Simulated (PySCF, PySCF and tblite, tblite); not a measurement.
# dimethyl malonate (C5H8O4): conformers and averaged spectra, part 2 of 3

PySCF and tblite. Atoms count from 0. Earlier steps stand in the parts before.

## 7. Shieldings, conformer 1: WP04/pcSseg-1 in chloroform

Job settings and geometry (Å):

```
{"job": {"xc": "WP04", "basis": "pcSseg-1", "solvent": "chloroform", "kind": "nmr", "pop": true}, "charge": 0, "multiplicity": 1}
C     -3.179718    -0.760037    -0.423287
O     -2.457057     0.104363     0.438346
C     -1.172941    -0.207017     0.622132
O     -0.632874    -1.150949     0.113477
C     -0.496901     0.751415     1.572825
C      0.805683     1.246638     0.992090
O      0.925847     1.700151    -0.113244
O      1.805628     1.145277     1.868952
C      3.070088     1.598631     1.414614
H     -2.732301    -0.769581    -1.427590
H     -4.202038    -0.368004    -0.464907
H     -3.180039    -1.788945    -0.034527
H     -0.312525     0.232531     2.523873
H     -1.148807     1.614847     1.765044
H      3.035754     2.669157     1.164763
H      3.381812     1.043307     0.518344
H      3.773176     1.422247     2.236246
```

Log:

```text
coarse grid: 14736 points
cycle   1  E = -506.1800475379  dE =  1.547e+00  |g| = 1.707e+00  |ddm| = 3.692e+00
cycle   2  E = -504.8083875825  dE =  1.372e+00  |g| = 3.149e+00  |ddm| = 2.970e+00
cycle   3  E = -506.6097690508  dE = -1.801e+00  |g| = 5.527e-01  |ddm| = 2.350e+00
cycle   4  E = -506.6612721665  dE = -5.150e-02  |g| = 2.452e-01  |ddm| = 4.600e-01
cycle   5  E = -506.6704897496  dE = -9.218e-03  |g| = 6.704e-02  |ddm| = 1.519e-01
cycle   6  E = -506.6714562754  dE = -9.665e-04  |g| = 1.066e-02  |ddm| = 5.156e-02
cycle   7  E = -506.6714776971  dE = -2.142e-05  |g| = 3.332e-03  |ddm| = 7.749e-03
cycle   8  E = -506.6714800366  dE = -2.339e-06  |g| = 7.345e-04  |ddm| = 2.706e-03
final grid: 143848 points
cycle   9  E = -506.8084312930  dE = -5.548e-05  |g| = 1.351e-02  |ddm| = 2.870e-02
cycle  10  E = -506.8083685256  dE =  6.277e-05  |g| = 2.307e-02  |ddm| = 1.950e-02
cycle  11  E = -506.8084640494  dE = -9.552e-05  |g| = 3.102e-03  |ddm| = 1.299e-02
cycle  12  E = -506.8084658155  dE = -1.766e-06  |g| = 6.262e-04  |ddm| = 1.847e-03
cycle  13  E = -506.8084658719  dE = -5.642e-08  |g| = 2.656e-04  |ddm| = 4.986e-04
cycle  14  E = -506.8084658854  dE = -1.348e-08  |g| = 4.651e-05  |ddm| = 1.862e-04
cycle  15  E = -506.8084658859  dE = -4.674e-10  |g| = 1.002e-05  |ddm| = 4.288e-05
converged SCF energy = -506.8084658859

GIAO shielding tensors (ppm)
atom      isotropic    diamagn.    paramagn.     s11        s22        s33       span
  0 C      116.538     243.771    -127.233     86.419     99.976    163.219     76.800
  1 O      112.022     402.231    -290.209    -75.163    200.768    210.462    285.626
  2 C       -4.086     256.989    -261.076   -102.781     31.633     58.890    161.671
  3 O      -90.611     411.294    -501.905   -343.831   -231.115    303.113    646.944
  4 C      128.831     253.586    -124.755    110.720    122.648    153.126     42.406
  5 C       -4.101     256.661    -260.762   -102.850     31.665     58.882    161.733
  6 O      -90.564     410.223    -500.786   -343.862   -230.990    303.161    647.023
  7 O      112.263     402.205    -289.942    -74.714    201.111    210.393    285.108
  8 C      116.598     242.169    -125.571     86.503     99.992    163.298     76.795
  9 H       27.763      30.884      -3.121     24.413     25.960     32.915      8.502
 10 H       27.932      26.160       1.772     24.520     26.329     32.948      8.428
 11 H       27.841      28.159      -0.318     24.540     25.793     33.190      8.650
 12 H       28.148      30.171      -2.023     24.767     28.735     30.942      6.175
 13 H       28.149      29.576      -1.427     24.768     28.736     30.944      6.176
 14 H       27.860      26.374       1.486     24.542     25.791     33.246      8.704
 15 H       27.745      30.393      -2.648     24.408     25.964     32.863      8.456
 16 H       27.932      25.494       2.438     24.519     26.330     32.947      8.428
```

Run time: 24 s. Hardware: 1 thread of Arm Neoverse V2, shared host; peak memory 1.1 GiB.

Key values: HOMO -9.45 eV, LUMO -2.49 eV; dipole 2.59 D.

## 8. Single-point energy, conformer 1: B3LYP/def2-SVPD in chloroform

Changed since step 7:

```diff
@@ -1,2 +1,2 @@
-{"job": {"xc": "WP04", "basis": "pcSseg-1", "solvent": "chloroform", "kind": "nmr", "pop": true}, "charge": 0, "multiplicity": 1}
+{"job": {"xc": "B3LYP", "basis": "def2-SVPD", "solvent": "chloroform", "kind": "sp"}, "charge": 0, "multiplicity": 1}
 C     -3.179718    -0.760037    -0.423287
```

Log:

```text
coarse grid: 14736 points
cycle   1  E = -495.5447730507  dE =  1.481e+00  |g| = 1.228e+00  |ddm| = 5.939e+00
cycle   2  E = -494.7672788694  dE =  7.775e-01  |g| = 2.366e+00  |ddm| = 4.289e+00
cycle   3  E = -495.8085228317  dE = -1.041e+00  |g| = 3.209e-01  |ddm| = 3.165e+00
cycle   4  E = -495.8258370049  dE = -1.731e-02  |g| = 1.306e-01  |ddm| = 4.735e-01
cycle   5  E = -495.8287018561  dE = -2.865e-03  |g| = 3.039e-02  |ddm| = 1.582e-01
cycle   6  E = -495.8289112117  dE = -2.094e-04  |g| = 5.850e-03  |ddm| = 5.405e-02
cycle   7  E = -495.8289184463  dE = -7.235e-06  |g| = 1.220e-03  |ddm| = 1.017e-02
final grid: 143848 points
cycle   8  E = -495.9380858565  dE = -4.713e-05  |g| = 6.619e-03  |ddm| = 1.322e-01
cycle   9  E = -495.9380720676  dE =  1.379e-05  |g| = 1.082e-02  |ddm| = 2.149e-02
cycle  10  E = -495.9380944660  dE = -2.240e-05  |g| = 1.584e-03  |ddm| = 1.222e-02
cycle  11  E = -495.9380949375  dE = -4.715e-07  |g| = 3.076e-04  |ddm| = 1.867e-03
cycle  12  E = -495.9380949497  dE = -1.219e-08  |g| = 1.620e-04  |ddm| = 4.691e-04
cycle  13  E = -495.9380949548  dE = -5.190e-09  |g| = 2.078e-05  |ddm| = 2.104e-04
cycle  14  E = -495.9380949549  dE = -8.606e-11  |g| = 6.201e-06  |ddm| = 4.563e-05
converged SCF energy = -495.9380949549
```

Wall time 18 s (1 thread of Arm Neoverse V2, shared host); peak memory 1 GiB.

This run: HOMO -8.17 eV, LUMO -0.56 eV; dipole 2.79 D.

## 9. Shieldings, conformer 2: WP04/pcSseg-1 in chloroform

Job settings and geometry (Å):

```
{"job": {"xc": "WP04", "basis": "pcSseg-1", "solvent": "chloroform", "kind": "nmr", "pop": false}, "charge": 0, "multiplicity": 1}
C     -2.184300     0.084124     1.108355
O     -1.531149    -0.640981     0.081370
C     -1.343714     0.011371    -1.070353
O     -1.728230     1.129213    -1.277094
C     -0.608878    -0.862091    -2.058306
C      0.647222    -1.467911    -1.479599
O      0.963618    -2.622993    -1.555401
O      1.388182    -0.530529    -0.879425
C      2.592410    -0.980579    -0.283443
H     -2.218913    -0.579882     1.979703
H     -3.203474     0.363864     0.802862
H     -1.629803     1.002752     1.349328
H     -0.355319    -0.240889    -2.928011
H     -1.257375    -1.687424    -2.381893
H      3.261641    -1.419144    -1.038061
H      2.386645    -1.742488     0.482388
H      3.059269    -0.099409     0.171203
```

Log:

```text
coarse grid: 14736 points
cycle   1  E = -506.1811356575  dE =  1.544e+00  |g| = 1.706e+00  |ddm| = 3.694e+00
cycle   2  E = -504.7985282783  dE =  1.383e+00  |g| = 3.164e+00  |ddm| = 2.988e+00
cycle   3  E = -506.6034781665  dE = -1.805e+00  |g| = 5.814e-01  |ddm| = 2.382e+00
cycle   4  E = -506.6618933748  dE = -5.842e-02  |g| = 2.413e-01  |ddm| = 4.734e-01
cycle   5  E = -506.6708277775  dE = -8.934e-03  |g| = 6.661e-02  |ddm| = 1.469e-01
cycle   6  E = -506.6717776579  dE = -9.499e-04  |g| = 9.971e-03  |ddm| = 5.111e-02
cycle   7  E = -506.6717958492  dE = -1.819e-05  |g| = 3.336e-03  |ddm| = 7.533e-03
cycle   8  E = -506.6717981931  dE = -2.344e-06  |g| = 7.215e-04  |ddm| = 2.617e-03
final grid: 143848 points
cycle   9  E = -506.8085480445  dE = -5.631e-05  |g| = 1.439e-02  |ddm| = 2.774e-02
cycle  10  E = -506.8084790629  dE =  6.898e-05  |g| = 2.429e-02  |ddm| = 2.052e-02
cycle  11  E = -506.8085846041  dE = -1.055e-04  |g| = 3.569e-03  |ddm| = 1.378e-02
cycle  12  E = -506.8085869185  dE = -2.314e-06  |g| = 6.718e-04  |ddm| = 2.089e-03
cycle  13  E = -506.8085869857  dE = -6.722e-08  |g| = 2.698e-04  |ddm| = 5.300e-04
cycle  14  E = -506.8085870000  dE = -1.426e-08  |g| = 4.562e-05  |ddm| = 1.820e-04
cycle  15  E = -506.8085870004  dE = -4.362e-10  |g| = 1.042e-05  |ddm| = 4.250e-05
converged SCF energy = -506.8085870004

GIAO shielding tensors (ppm)
atom      isotropic    diamagn.    paramagn.     s11        s22        s33       span
  0 C      116.836     245.561    -128.725     86.557    100.395    163.557     77.000
  1 O      121.888     407.346    -285.458    -63.302    211.396    217.572    280.874
  2 C       -2.735     253.616    -256.351   -102.044     34.282     59.557    161.601
  3 O     -101.970     406.174    -508.144   -357.087   -232.825    284.004    641.090
  4 C      127.158     251.058    -123.900    110.783    126.455    144.236     33.453
  5 C       -2.808     252.596    -255.404   -102.013     34.143     59.445    161.458
  6 O     -101.828     403.360    -505.188   -356.813   -232.735    284.063    640.875
  7 O      121.379     409.466    -288.087    -63.937    210.524    217.549    281.486
  8 C      116.809     243.872    -127.063     86.518    100.388    163.522     77.003
  9 H       27.960      29.698      -1.738     24.450     26.435     32.994      8.544
 10 H       27.853      27.759       0.094     24.495     25.549     33.517      9.022
 11 H       27.838      32.603      -4.765     24.510     25.981     33.024      8.514
 12 H       28.281      27.960       0.322     25.731     27.664     31.448      5.717
 13 H       28.274      26.851       1.423     25.742     27.659     31.421      5.679
 14 H       27.851      26.719       1.132     24.504     25.552     33.496      8.992
 15 H       27.846      30.835      -2.988     24.513     25.960     33.067      8.554
 16 H       27.960      30.193      -2.233     24.445     26.441     32.996      8.551
```

Run time: 23 s. Hardware: 1 thread of Arm Neoverse V2, shared host; peak memory 1.2 GiB.

This run: HOMO -9.25 eV, LUMO -2.52 eV; dipole 2.12 D.

## 10. Single-point energy, conformer 2: B3LYP/def2-SVPD in chloroform

Changed since step 9:

```diff
@@ -1,2 +1,2 @@
-{"job": {"xc": "WP04", "basis": "pcSseg-1", "solvent": "chloroform", "kind": "nmr", "pop": false}, "charge": 0, "multiplicity": 1}
+{"job": {"xc": "B3LYP", "basis": "def2-SVPD", "solvent": "chloroform", "kind": "sp"}, "charge": 0, "multiplicity": 1}
 C     -2.184300     0.084124     1.108355
```

Log:

```text
coarse grid: 14736 points
cycle   1  E = -495.5458846816  dE =  1.478e+00  |g| = 1.228e+00  |ddm| = 6.149e+00
cycle   2  E = -494.7549301100  dE =  7.910e-01  |g| = 2.385e+00  |ddm| = 4.424e+00
cycle   3  E = -495.8069376418  dE = -1.052e+00  |g| = 3.400e-01  |ddm| = 3.345e+00
cycle   4  E = -495.8268916369  dE = -1.995e-02  |g| = 1.273e-01  |ddm| = 4.707e-01
cycle   5  E = -495.8295946666  dE = -2.703e-03  |g| = 3.039e-02  |ddm| = 1.477e-01
cycle   6  E = -495.8298042321  dE = -2.096e-04  |g| = 5.609e-03  |ddm| = 5.998e-02
cycle   7  E = -495.8298107811  dE = -6.549e-06  |g| = 1.243e-03  |ddm| = 1.029e-02
final grid: 143848 points
cycle   8  E = -495.9386545095  dE = -4.729e-05  |g| = 7.130e-03  |ddm| = 1.313e-01
cycle   9  E = -495.9386389144  dE =  1.560e-05  |g| = 1.156e-02  |ddm| = 2.448e-02
cycle  10  E = -495.9386643574  dE = -2.544e-05  |g| = 1.780e-03  |ddm| = 1.402e-02
cycle  11  E = -495.9386649490  dE = -5.916e-07  |g| = 3.223e-04  |ddm| = 2.153e-03
cycle  12  E = -495.9386649631  dE = -1.408e-08  |g| = 1.618e-04  |ddm| = 4.503e-04
cycle  13  E = -495.9386649683  dE = -5.268e-09  |g| = 1.968e-05  |ddm| = 2.017e-04
cycle  14  E = -495.9386649684  dE = -8.060e-11  |g| = 5.291e-06  |ddm| = 4.727e-05
converged SCF energy = -495.9386649684
```

It took 19 s on 1 thread of Arm Neoverse V2, shared host; peak memory 1 GiB.

This run: HOMO -7.94 eV, LUMO -0.58 eV; dipole 2.04 D.

## 11. Shieldings, conformer 3: WP04/pcSseg-1 in chloroform

Job settings and geometry (Å):

```
{"job": {"xc": "WP04", "basis": "pcSseg-1", "solvent": "chloroform", "kind": "nmr", "pop": false}, "charge": 0, "multiplicity": 1}
C      3.318786    -0.416874     0.426539
O      2.396825     0.079488    -0.529546
C      1.116677    -0.233079    -0.319005
O      0.730539    -0.884974     0.612855
C      0.238276     0.308353    -1.421848
C     -1.185812     0.486026    -0.960712
O     -2.139131    -0.086220    -1.412856
O     -1.251248     1.389513     0.019354
C     -2.528435     1.579195     0.603421
H      4.308597    -0.070349     0.107717
H      3.291960    -1.515851     0.462857
H      3.084090    -0.031442     1.429737
H      0.244285    -0.403592    -2.259362
H      0.648567     1.263643    -1.778847
H     -2.415873     2.386404     1.336077
H     -2.861844     0.658565     1.104699
H     -3.273608     1.852491    -0.157888
```

Log:

```text
coarse grid: 14736 points
cycle   1  E = -506.1808003163  dE =  1.548e+00  |g| = 1.707e+00  |ddm| = 3.698e+00
cycle   2  E = -504.8030104034  dE =  1.378e+00  |g| = 3.154e+00  |ddm| = 2.994e+00
cycle   3  E = -506.6072089275  dE = -1.804e+00  |g| = 5.663e-01  |ddm| = 2.390e+00
cycle   4  E = -506.6618264077  dE = -5.462e-02  |g| = 2.440e-01  |ddm| = 4.722e-01
cycle   5  E = -506.6709610554  dE = -9.135e-03  |g| = 6.696e-02  |ddm| = 1.492e-01
cycle   6  E = -506.6719236229  dE = -9.626e-04  |g| = 1.042e-02  |ddm| = 5.117e-02
cycle   7  E = -506.6719438764  dE = -2.025e-05  |g| = 3.329e-03  |ddm| = 7.650e-03
cycle   8  E = -506.6719462067  dE = -2.330e-06  |g| = 7.312e-04  |ddm| = 2.677e-03
final grid: 143848 points
cycle   9  E = -506.8085995219  dE = -5.733e-05  |g| = 1.363e-02  |ddm| = 2.937e-02
cycle  10  E = -506.8085400943  dE =  5.943e-05  |g| = 2.275e-02  |ddm| = 1.918e-02
cycle  11  E = -506.8086326774  dE = -9.258e-05  |g| = 3.121e-03  |ddm| = 1.273e-02
cycle  12  E = -506.8086344665  dE = -1.789e-06  |g| = 6.150e-04  |ddm| = 1.853e-03
cycle  13  E = -506.8086345182  dE = -5.172e-08  |g| = 2.877e-04  |ddm| = 5.043e-04
cycle  14  E = -506.8086345341  dE = -1.596e-08  |g| = 4.408e-05  |ddm| = 1.941e-04
cycle  15  E = -506.8086345346  dE = -4.152e-10  |g| = 9.701e-06  |ddm| = 4.113e-05
converged SCF energy = -506.8086345346

GIAO shielding tensors (ppm)
atom      isotropic    diamagn.    paramagn.     s11        s22        s33       span
  0 C      116.622     242.879    -126.258     86.504    100.088    163.273     76.769
  1 O      120.070     402.468    -282.398    -67.003    208.233    218.979    285.982
  2 C       -4.761     256.976    -261.738   -104.046     30.855     58.906    162.952
  3 O      -94.170     410.775    -504.944   -356.799   -226.055    300.346    657.145
  4 C      128.317     253.088    -124.772    108.602    122.150    154.198     45.596
  5 C       -2.761     254.561    -257.321   -101.951     33.380     60.289    162.240
  6 O     -107.564     404.979    -512.543   -371.769   -236.497    285.575    657.344
  7 O      122.325     407.442    -285.116    -66.641    215.204    218.414    285.055
  8 C      116.849     242.431    -125.582     86.283    100.641    163.622     77.339
  9 H       27.906      25.766       2.140     24.453     26.277     32.987      8.535
 10 H       27.819      28.125      -0.306     24.508     25.712     33.236      8.728
 11 H       27.757      29.701      -1.944     24.336     25.998     32.937      8.600
 12 H       28.322      29.588      -1.266     24.843     28.709     31.413      6.570
 13 H       28.085      30.193      -2.108     25.258     28.302     30.695      5.437
 14 H       27.973      27.974      -0.001     24.470     26.430     33.018      8.548
 15 H       27.909      30.074      -2.165     24.300     26.072     33.355      9.055
 16 H       27.685      26.550       1.134     24.407     25.588     33.060      8.653
```

Run time: 22 s. Hardware: 1 thread of Arm Neoverse V2, shared host; peak memory 1.2 GiB.

In short: HOMO -9.46 eV, LUMO -2.43 eV; dipole 3.46 D.

## 12. Single-point energy, conformer 3: B3LYP/def2-SVPD in chloroform

Changed since step 11:

```diff
@@ -1,2 +1,2 @@
-{"job": {"xc": "WP04", "basis": "pcSseg-1", "solvent": "chloroform", "kind": "nmr", "pop": false}, "charge": 0, "multiplicity": 1}
+{"job": {"xc": "B3LYP", "basis": "def2-SVPD", "solvent": "chloroform", "kind": "sp"}, "charge": 0, "multiplicity": 1}
 C      3.318786    -0.416874     0.426539
```

Log:

```text
coarse grid: 14736 points
cycle   1  E = -495.5460229277  dE =  1.481e+00  |g| = 1.228e+00  |ddm| = 5.963e+00
cycle   2  E = -494.7683989095  dE =  7.776e-01  |g| = 2.367e+00  |ddm| = 4.332e+00
cycle   3  E = -495.8083718419  dE = -1.040e+00  |g| = 3.286e-01  |ddm| = 3.291e+00
cycle   4  E = -495.8267409241  dE = -1.837e-02  |g| = 1.289e-01  |ddm| = 4.410e-01
cycle   5  E = -495.8295238145  dE = -2.783e-03  |g| = 3.039e-02  |ddm| = 1.444e-01
cycle   6  E = -495.8297332286  dE = -2.094e-04  |g| = 5.734e-03  |ddm| = 5.259e-02
cycle   7  E = -495.8297401209  dE = -6.892e-06  |g| = 1.227e-03  |ddm| = 1.020e-02
final grid: 143848 points
cycle   8  E = -495.9385085139  dE = -4.806e-05  |g| = 6.587e-03  |ddm| = 1.266e-01
cycle   9  E = -495.9384959313  dE =  1.258e-05  |g| = 1.051e-02  |ddm| = 2.148e-02
cycle  10  E = -495.9385170526  dE = -2.112e-05  |g| = 1.608e-03  |ddm| = 1.222e-02
cycle  11  E = -495.9385175366  dE = -4.840e-07  |g| = 3.055e-04  |ddm| = 1.875e-03
cycle  12  E = -495.9385175481  dE = -1.150e-08  |g| = 1.712e-04  |ddm| = 4.406e-04
cycle  13  E = -495.9385175539  dE = -5.813e-09  |g| = 2.009e-05  |ddm| = 2.008e-04
cycle  14  E = -495.9385175540  dE = -8.208e-11  |g| = 5.889e-06  |ddm| = 4.401e-05
converged SCF energy = -495.9385175540
```

Run time: 19 s. Hardware: 1 thread of Arm Neoverse V2, shared host; peak memory 1 GiB.

In short: HOMO -8.18 eV, LUMO -0.49 eV; dipole 3.62 D.

(Continued in part 3 of 3.)
